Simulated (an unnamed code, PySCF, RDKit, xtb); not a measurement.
# Solving [AlPH3F2]−, step by step

Given the formula [AlPH3F2]− (charge -1) and nothing else, which arrangement of the atoms is the most stable in the gas at 298.15 K, and what are its properties?

The funnel: GFN2-xTB relaxations, single points with a density functional, relaxations at r2SCAN-D4/def2-SVPD, harmonic vibrations, and a last energy at a higher level. All values are calculated.

7 further runs of the same task are left out: 7 set aside as unsound or not needed.

## Step 1: Candidates

A program enumerates the bonding patterns with one Lewis structure each (two rings at most, one unusual centre or charged pair), with their diastereomers. O–O, O–halogen and N–halogen bonds and N–N–N chains are not drawn. That gives 3 candidates.

```
label               SMILES     spin
 c436       F[P](F)[AlH3-]  singlet
 c438     [F][AlH2-][P@H]F  singlet
 c778  [F][AlH-]([F])[PH2]  singlet
```

Candidates are built by distance geometry, with a force field where one applies, in up to four conformers (letters a to d). 10 starts with atoms placed at random are added, to find patterns that the rules miss.

## Step 2: Search with GFN2-xTB

All 13 starts are relaxed the same way. One of them, c795 (atoms placed at random), in full:

Input file start.xyz:

```xyz
7
c795
Al     0.902880    -0.550690     0.951520
F      0.168620    -0.497460    -0.541840
F     -0.332600     1.847630     0.999900
P     -0.771680     1.163680    -0.868990
H      1.656650    -0.503020    -0.773260
H      0.473810    -1.197690    -0.550870
H      1.023630     1.219190     0.127350
```

Launch:

```sh
$ xtb start.xyz --gfn 2 --opt --chrg -1
```

What it wrote, cut to the lines that bear on the results:

```text
* xtb version 6.7.1
[...]
          :  # basis functions                  31          :
[...]
          :  # electrons                        26          :
[...]
          :  Hamiltonian                  GFN2-xTB          :
[...]
          :  net charge                         -1          :
          :  unpaired electrons                  0          :
[...]
   *** convergence criteria satisfied after 42 iterations ***
[...]
   *** GEOMETRY OPTIMIZATION CONVERGED AFTER 42 ITERATIONS ***
[...]
   *** convergence criteria satisfied after 3 iterations ***
[...]
         ::                     SUMMARY                     ::
         :::::::::::::::::::::::::::::::::::::::::::::::::::::
         :: total energy             -14.834389564951 Eh    ::
         :: gradient norm              0.000797911446 Eh/a0 ::
         :: HOMO-LUMO gap              1.833139774433 eV    ::
         ::.................................................::
         :: SCC energy               -14.879746853890 Eh    ::
         :: -> isotropic ES            0.140734267438 Eh    ::
         :: -> anisotropic ES         -0.005018210717 Eh    ::
         :: -> anisotropic XC          0.007839439699 Eh    ::
         :: -> dispersion             -0.003979509075 Eh    ::
         :: repulsion energy           0.045357288939 Eh    ::
         :: add. restraining           0.000000000000 Eh    ::
         :: total charge              -1.000000000000 e     ::
         :::::::::::::::::::::::::::::::::::::::::::::::::::::
[...]
        13        2.0000           -0.1020313              -2.7764 (HOMO)
        14                         -0.0346646              -0.9433 (LUMO)
[...]
     #   Z          covCN         q      C6AA      α(0)
     1  13 Al       1.537     0.171   207.578    35.479
     2   9 F        0.671    -0.384    13.344     4.312
     3   9 F        0.783    -0.266    11.945     4.083
     4  15 P        2.536    -0.482   188.969    25.030
     5   1 H        0.639    -0.045     4.521     3.429
     6   1 H        0.639     0.045     2.712     2.656
     7   1 H        0.976    -0.038     3.808     3.049
[...]
     #   Z sym  total        # sym  WBO       # sym  WBO       # sym  WBO
 ---------------------------------------------------------------------------
     1  13 Al   2.091 --     2 F    1.095     4 P    0.747
     2   9 F    1.109 --     1 Al   1.095
     3   9 F    1.192 --     4 P    1.096
     4  15 P    2.813 --     3 F    1.096     7 H    0.954     1 Al   0.747
     5   1 H    0.998 --     6 H    0.922
     6   1 H    0.998 --     5 H    0.922
     7   1 H    0.999 --     4 P    0.954
 ---------------------------------------------------------------------------
[...]
molecular dipole:
                 x           y           z       tot (Debye)
 q only:        0.914      -1.858       0.075
   full:        1.018      -1.862      -0.160       5.410
molecular quadrupole (traceless):
[...]
          | TOTAL ENERGY              -14.834389564951 Eh   |
          | GRADIENT NORM               0.000797911446 Eh/α |
          | HOMO-LUMO GAP               1.833139774433 eV   |
           -------------------------------------------------
[...]
```

## Step 3: The minima found

13 of the 13 relaxations converged; 5 ended on a minimum already found. 8 distinct structures remain:

```
label             start             SMILES after     spin  energy (kcal/mol)        note
 c508  random and drawn      [F][AlH-]([F])[PH2]  singlet                0.0            
 c724            random      [F][AlH-]([F])[PH2]  singlet                0.7            
c438a             drawn         [F][AlH2-][P@H]F  singlet               30.8            
 c016            random       [F][AlH2][F][PH] ‡  singlet               39.2            
c436a  drawn and random           F[P](F)[AlH3-]  singlet               62.9            
 c448            random           F[P](F)[AlH3-]  singlet               63.0            
 c453            random        [F][Al][PH3][F] ‡  singlet               81.2            
 c795            random  [F][Al][PH][F].[H][H] ‡  singlet              115.6  fell apart
```

‡ marks the bonded skeleton alone, with all bonds drawn single: no Lewis structure was assigned that passes a check against the bond lengths.

## Step 4: Single points on the low minima

A choice of the minima (the low ones first, few conformers of a pattern, up to a cap) and the lowest that fell apart get a single point at r2SCAN-D4/def2-SVPD on the tight-binding geometry, and one at HF/STO-3G for comparison. The lowest singlets are also tried as triplets at the same geometry (label ending in t). The first, c508:

Input file input.yaml:

```yaml
basis:
  gaussian: {orbitals: def2-SVPD}
crystal:
  periodic: [false, false, false]
  atoms:
    - symbol: Al
      position_ang: [0.658307, -0.556185, -0.785697]
    - symbol: F
      position_ang: [2.139180, 0.032853, -0.225052]
    - symbol: F
      position_ang: [0.825854, -1.979993, -1.681116]
    - symbol: P
      position_ang: [-0.454421, 1.133222, -2.117184]
    - symbol: H
      position_ang: [-0.278859, -0.829209, 0.434823]
    - symbol: H
      position_ang: [-0.693120, 1.873991, -0.978046]
    - symbol: H
      position_ang: [-1.648081, 0.457801, -1.971128]
total_charge: -1
hamiltonian: {xc: r2scan, dispersion: d4}
scf: {lower_state_search: "off"}
output: {orbitals: {seedname: orbitals}}
```

Launch:

```sh
$ dft run input.yaml --threads 2 --pin off --max-ram 4350MiB --events-out events.jsonl --progress --plain --runs-dir runs
```

What it wrote, cut to the lines that bear on the results:

```text
Warning: RAYON_NUM_THREADS=2 ignored (pool sized by the plan → 2); use --threads N
Functional definition: r2SCAN
  name "r2SCAN"
[...]
1024 factors; their error is unknown
[...]
mean field -21362.21752290 eV, -785.0470141354 hartree, gradient 4.6e-6 eV, S^2 0.000000; 0 other end points of the search recorded, 0 dependent functions left out
reference -21362.21753941 eV, -785.0470147423 hartree; 25, 25 occupied and 93, 93 virtual orbitals, 1024 factors
Total energy: -21362.25382434 eV, -785.0483481889 hartree
Checks for a lower state left out: stability, starts, cluster_reference, orbital_swaps, neighbouring_geometries, increment
```

Run time: 1.9 s. Hardware: 2 threads of Intel Xeon Platinum 8259CL at 2.50GHz (Skylake/Cascade Lake), shared host.

Relative energies in kcal/mol, each column from its lowest structure that stays in one piece:

```
 label                   SMILES     spin  GFN2-xTB  HF/STO-3G  r2SCAN-D4/def2-SVPD
  c724      [F][AlH-]([F])[PH2]  singlet       0.7        0.0                  0.0
  c508      [F][AlH-]([F])[PH2]  singlet       0.0        1.1                  0.1
 c438a         [F][AlH2-][P@H]F  singlet      30.8       41.1                 52.4
  c016       [F][AlH2][F][PH] ‡  singlet      39.2       53.7                 74.0
  c795  [F][Al][PH][F].[H][H] ‡  singlet     115.6      157.2                100.4
 c724t      [F][AlH-]([F])[PH2]  triplet         –          –                112.6
c438at         [F][AlH2-][P@H]F  triplet         –          –                120.2
```

‡ marks the bonded skeleton alone, with all bonds drawn single: no Lewis structure was assigned that passes a check against the bond lengths.

## Step 5: Refinement at r2SCAN-D4/def2-SVPD

3 candidates are relaxed at r2SCAN-D4/def2-SVPD (chosen among the lowest in one piece). The first, c724:

Input file input.yaml:

```yaml
crystal:
  periodic: [false, false, false]
  atoms:
    - symbol: Al
      position_ang: [0.122184, 0.239932, -0.285319]
    - symbol: F
      position_ang: [1.310340, -0.159690, -1.420711]
    - symbol: F
      position_ang: [-1.416209, -0.119755, -0.896908]
    - symbol: P
      position_ang: [0.527530, -0.952086, 1.785708]
    - symbol: H
      position_ang: [-0.805653, -1.205520, 2.020901]
    - symbol: H
      position_ang: [0.191908, 1.750947, 0.079345]
    - symbol: H
      position_ang: [0.704270, -2.201407, 1.230184]
basis:
  gaussian:
    orbitals: def2-SVPD
total_charge: -1
hamiltonian:
  xc: r2scan
  dispersion: d4
scf:
  lower_state_search: off
relax:
  f_tol: 0.003
```

Launch:

```sh
$ dft run input.yaml --threads 2 --pin off --max-ram 4350MiB --events-out events.jsonl --progress --plain --runs-dir runs
```

What it wrote, cut to the lines that bear on the results:

```text
Warning: RAYON_NUM_THREADS=2 ignored (pool sized by the plan → 2); use --threads N
[...]
[... 2 set-up lines as earlier in the session ...]
[...]
1024 factors; their error is unknown
[...]
mean field -21362.22128542 eV, -785.0471524056 hartree, gradient 8.2e-6 eV, S^2 0.000000; 0 other end points of the search recorded, 0 dependent functions left out
[...]
reference -21362.22130227 eV, -785.0471530249 hartree; 25, 25 occupied and 93, 93 virtual orbitals, 1024 factors
relax step   1: F+E_penalty+E_count = -21362.25727690 eV  Δ(F+E_penalty+E_count) = +0.000e0 eV  max|allowed force component| = 1.278e0 eV/Å  Δτ_max = 0.0000 Å  (15 SCF iters, accepted)
[...]
relax step   4: F+E_penalty+E_count = -21362.40510883 eV  Δ(F+E_penalty+E_count) = -7.396e-3 eV  max|allowed force component| = 1.447e-1 eV/Å  Δτ_max = 0.0288 Å  (21 SCF iters, accepted)
[...]
relax step  12: F+E_penalty+E_count = -21362.41801356 eV  Δ(F+E_penalty+E_count) = -8.371e-7 eV  max|allowed force component| = 6.128e-4 eV/Å  Δτ_max = 0.0009 Å  (12 SCF iters, accepted)
Total energy: -21362.41803075 eV, -785.0543826631 hartree
Atom 0 at     0.146173     0.237742    -0.265143 Å, force    -0.000470    -0.000166    -0.000529 eV/Å
Atom 1 at     1.444792    -0.024576    -1.376545 Å, force    -0.000198     0.000391     0.000311 eV/Å
Atom 2 at    -1.313838    -0.321328    -1.005036 Å, force     0.000326     0.000594     0.000132 eV/Å
Atom 3 at     0.658173    -1.069378     1.700188 Å, force     0.000539    -0.000561     0.000613 eV/Å
Atom 4 at    -0.657615    -0.945966     2.258415 Å, force    -0.000201     0.000144     0.000040 eV/Å
Atom 5 at     0.008183     1.806104     0.110515 Å, force    -0.000014    -0.000520    -0.000507 eV/Å
Atom 6 at     0.348503    -2.330177     1.090807 Å, force     0.000019     0.000119    -0.000059 eV/Å
Dipole moment:    -0.045320    -0.214006     0.162921 e Å
Checks for a lower state left out: stability, starts, cluster_reference, orbital_swaps, neighbouring_geometries, increment
```

Run time: 26 s. Hardware: 2 threads of Intel Xeon Platinum 8259CL at 2.50GHz (Skylake/Cascade Lake), shared host.

Energy change by step (eV): 0.0000, -0.0849, -0.1404, -0.1478, -0.1569, -0.1596, -0.1599, -0.1607, -0.1607, -0.1607, -0.1607, -0.1607.

After the run. Bond lengths: Al1–F2 1.729 Å, Al1–F3 1.730 Å, Al1–P4 2.415 Å, P4–H5 1.435 Å, Al1–H6 1.619 Å, P4–H7 1.434 Å. Angles: F2–Al1–F3 108.1°, F2–Al1–P4 106.4°, F3–Al1–P4 110.6°, F2–Al1–H6 111.1°, F3–Al1–H6 109.9°, P4–Al1–H6 110.7°, Al1–P4–H5 94.3°, Al1–P4–H7 94.8°, H5–P4–H7 92.5°.

## Step 6: Ranking at r2SCAN-D4/def2-SVPD

```
label     spin  r2SCAN-D4/def2-SVPD (kcal/mol)  r2SCAN-D4/def2-SVPD, relaxed (kcal/mol)  time
 c508  singlet                             0.1                                      0.0  16 s
 c724  singlet                             0.0                                      0.1  26 s
c438a  singlet                            52.4                                     53.3  20 s
```

c508: Bond lengths: Al1–F2 1.729 Å, Al1–F3 1.729 Å, Al1–P4 2.415 Å, Al1–H5 1.618 Å, P4–H6 1.435 Å, P4–H7 1.435 Å. Angles: F2–Al1–F3 109.4°, F2–Al1–P4 106.3°, F3–Al1–P4 106.3°, F2–Al1–H5 109.9°, F3–Al1–H5 109.9°, P4–Al1–H5 114.9°, Al1–P4–H6 94.6°, Al1–P4–H7 94.7°, H6–P4–H7 92.2°.

c724: Bond lengths: Al1–F2 1.729 Å, Al1–F3 1.730 Å, Al1–P4 2.415 Å, P4–H5 1.435 Å, Al1–H6 1.619 Å, P4–H7 1.434 Å. Angles: F2–Al1–F3 108.1°, F2–Al1–P4 106.4°, F3–Al1–P4 110.6°, F2–Al1–H6 111.1°, F3–Al1–H6 109.9°, P4–Al1–H6 110.7°, Al1–P4–H5 94.3°, Al1–P4–H7 94.8°, H5–P4–H7 92.5°.

c438a: Bond lengths: Al1–F2 1.737 Å, Al1–P4 2.429 Å, F3–P4 1.706 Å, Al1–H5 1.622 Å, Al1–H6 1.633 Å, P4–H7 1.440 Å. Angles: F2–Al1–P4 109.7°, Al1–P4–F3 105.6°, F2–Al1–H5 109.6°, F2–Al1–H6 110.5°, P4–Al1–H5 112.8°, P4–Al1–H6 99.2°, Al1–P4–H7 90.9°, F3–P4–H7 95.9°, H5–Al1–H6 114.7°.

## Step 7: Harmonic analysis of the finalists

The lowest few in one piece go on as finalists. Harmonic vibrations at r2SCAN-D4/def2-SVPD test each finalist and give the zero-point energy and the thermal terms. The first, c508:

Input file input.yaml:

```yaml
crystal:
  periodic: [false, false, false]
  atoms:
    - {symbol: Al, position_ang: [0.618575, -0.575455, -0.719933]}
    - {symbol: F, position_ang: [2.166000, 0.047340, -0.264411]}
    - {symbol: F, position_ang: [0.833579, -1.969301, -1.720344]}
    - {symbol: P, position_ang: [-0.406885, 1.109616, -2.113527]}
    - {symbol: H, position_ang: [-0.226589, -0.971906, 0.602165]}
    - {symbol: H, position_ang: [-0.726588, 1.984210, -1.021865]}
    - {symbol: H, position_ang: [-1.709232, 0.507977, -2.085485]}
basis:
  gaussian: {orbitals: def2-SVPD}
total_charge: -1
hamiltonian: {xc: {name: r2SCAN}, dispersion: d4}
scf: {lower_state_search: off}
phonons: {}
```

Launch:

```sh
$ dft run input.yaml --threads 2 --pin off --max-ram 4350MiB --events-out events.jsonl --progress --plain --runs-dir runs
```

What it wrote, cut to the lines that bear on the results:

```text
Warning: RAYON_NUM_THREADS=2 ignored (pool sized by the plan → 2); use --threads N
[... 2 set-up lines as earlier in the session ...]
[...]
1024 factors; their error is unknown
[...]
mean field -21362.38670465 eV, -785.0532314501 hartree, gradient 1.5e-6 eV, S^2 0.000000; 0 other end points of the search recorded, 0 dependent functions left out
[...]
reference -21362.38672116 eV, -785.0532320570 hartree; 25, 25 occupied and 93, 93 virtual orbitals, 1024 factors
[...]
1024 factors; their error is unknown
mean field -21362.38662460 eV, -785.0532285081 hartree, gradient 7.1e-7 eV, S^2 0.000000; 0 other end points of the search recorded, 0 dependent functions left out
[...]
reference -21362.38664112 eV, -785.0532291155 hartree; 25, 25 occupied and 93, 93 virtual orbitals, 1024 factors
[...]
1024 factors; their error is unknown
[...]
Total energy: -21362.42280805 eV, -785.0545582257 hartree
Atom 0 at     0.618575    -0.575455    -0.719933 Å, force    -0.000973     0.001083    -0.000345 eV/Å
Atom 1 at     2.166000     0.047340    -0.264411 Å, force     0.000930     0.000756     0.000957 eV/Å
Atom 2 at     0.833579    -1.969301    -1.720344 Å, force    -0.000757    -0.001217    -0.000816 eV/Å
Atom 3 at    -0.406885     1.109616    -2.113527 Å, force     0.000286    -0.000447     0.000503 eV/Å
Atom 4 at    -0.226589    -0.971906     0.602165 Å, force     0.000614    -0.000305     0.000148 eV/Å
Atom 5 at    -0.726588     1.984210    -1.021865 Å, force    -0.000160     0.000209    -0.000144 eV/Å
Atom 6 at    -1.709232     0.507977    -2.085485 Å, force     0.000059    -0.000079    -0.000302 eV/Å
Dipole moment:    -0.167154     0.173236    -0.086386 e Å
Vibrations: 97.38 136.50 177.50 254.51 354.28 520.98 557.92 646.76 653.39 683.46 763.10 1076.68 1781.71 2349.37 2360.66 cm⁻¹, zero-point energy 0.769581 eV
Checks for a lower state left out: stability, starts, cluster_reference, orbital_swaps, neighbouring_geometries, increment
```

Run time: 77 s. Hardware: 2 threads of Intel Xeon Platinum 8259CL at 2.50GHz (Skylake/Cascade Lake), shared host.

## Step 8: Zero-point energy and free-energy terms

At 298.15 K and 1 atm, ideal gas, rigid rotor and harmonic oscillator:

```
label               SMILES     spin  point group  lowest mode (cm⁻¹)  zero-point (kcal/mol)  G − E (kcal/mol)
 c508  [F][AlH-]([F])[PH2]  singlet           Cs                  97                   17.7              -1.6
 c724  [F][AlH-]([F])[PH2]  singlet           C1                  97                   17.7              -2.0
c438a     [F][AlH2-][P@H]F  singlet           C1                  78                   16.8              -2.9
```

Chiral structures get −RT ln 2 for their mirror image.

## Step 9: The final energy

Each finalist gets a single point at CCSD(T)/def2-SVPD + MP2/def2-TZVPPD - MP2/def2-SVPD.

c508, CCSD(T)/def2-SVPD:

Edit input.yaml of step 7 so:

```diff
@@ -11,6 +11,7 @@
 basis:
-  gaussian: {orbitals: def2-SVPD}
+  gaussian:
+    orbitals: def2-SVPD
 total_charge: -1
-hamiltonian: {xc: {name: r2SCAN}, dispersion: d4}
-scf: {lower_state_search: off}
-phonons: {}
+correlation:
+  method: ccsd_t
+  frozen_orbitals: {H: 0, P: 5, F: 1, Al: 5}
```

Launch:

```sh
$ dft run input.yaml --threads 2 --pin off --max-ram 4350MiB --events-out events.jsonl --progress --plain --runs-dir runs
```

What it wrote, cut to the lines that bear on the results:

```text
Warning: RAYON_NUM_THREADS=2 ignored (pool sized by the plan → 2); use --threads N
Functional definition: HF
  name "HF"
[...]
1110 factors; integrals over basis functions are off by at most 7.8e-4 eV
[...]
mean field -21311.23317751 eV, -783.1733740007 hartree, gradient 7.2e-6 eV, S^2 0.000000; 0 other end points of the search recorded, 0 dependent functions left out
12 core orbitals not correlated: weight in the atoms' cores, before any rotation towards them, 1.000 or more for the frozen orbitals, at most 0.000 for the correlated occupied ones
reference -21311.23317751 eV, -783.1733740007 hartree; 13, 13 occupied and 93, 93 virtual orbitals, 1110 factors
second order -16.71639679 eV of doubles, -0.00000000 eV of singles
cycle   1  -17.07536189 eV  change   -3.6e-1 eV  update   1.1e-1
[...]
cycle   9  -17.63733572 eV  change   -4.2e-6 eV  update   2.4e-5
perturbative correction -0.43300366 eV, -0.0159125910 hartree
Total energy: -21329.30351689 eV, -783.8374467245 hartree
```

Run time: 8.1 s. Hardware: 2 threads of Intel Xeon Platinum 8259CL at 2.50GHz (Skylake/Cascade Lake), shared host; peak memory 0.59 GiB.

## Step 10: c508 at MP2/def2-TZVPPD

Edit input.yaml of step 9 so:

```diff
@@ -12,6 +12,6 @@
   gaussian:
-    orbitals: def2-SVPD
+    orbitals: def2-TZVPPD.json
 total_charge: -1
 correlation:
-  method: ccsd_t
+  method: mp2
   frozen_orbitals: {H: 0, P: 5, F: 1, Al: 5}
```

The basis set def2-TZVPPD is read from a file made from the Basis Set Exchange's data (not shown).

Launch:

```sh
$ dft run input.yaml --threads 2 --pin off --max-ram 4350MiB --events-out events.jsonl --progress --plain --runs-dir runs
```

What it wrote:

```text
Warning: RAYON_NUM_THREADS=2 ignored (pool sized by the plan → 2); use --threads N
[... 2 set-up lines as earlier in the session ...]
  exchange = exact_x
  correlation = 0
1330 factors; integrals over basis functions are off by at most 1.0e-3 eV
mean field evaluation 1: about -21321.5552 eV, gradient 2.0e1 eV
mean field evaluation 2: about -21321.7082 eV, gradient 2.0e1 eV
mean field evaluation 4: about -21323.1128 eV, gradient 3.1e0 eV
mean field evaluation 8: about -21323.1583 eV, gradient 2.4e-1 eV
mean field evaluation 16: about -21323.1588 eV, gradient 2.8e-6 eV
mean field -21323.15882578 eV, -783.6116334911 hartree, gradient 2.8e-6 eV, S^2 0.000000; 0 other end points of the search recorded, 0 dependent functions left out
12 core orbitals not correlated: weight in the atoms' cores, before any rotation towards them, 1.000 or more for the frozen orbitals, at most 0.000 for the correlated occupied ones
reference -21323.15882578 eV, -783.6116334911 hartree; 13, 13 occupied and 202, 202 virtual orbitals, 1330 factors
second order -21.00105394 eV of doubles, -0.00000000 eV of singles
Total energy: -21344.15987972 eV, -784.3834079885 hartree
```

It took 5.1 s on 2 threads of Intel Xeon Platinum 8259CL at 2.50GHz (Skylake/Cascade Lake), shared host; peak memory 0.52 GiB.

(Part 1 of 2 ends here.)
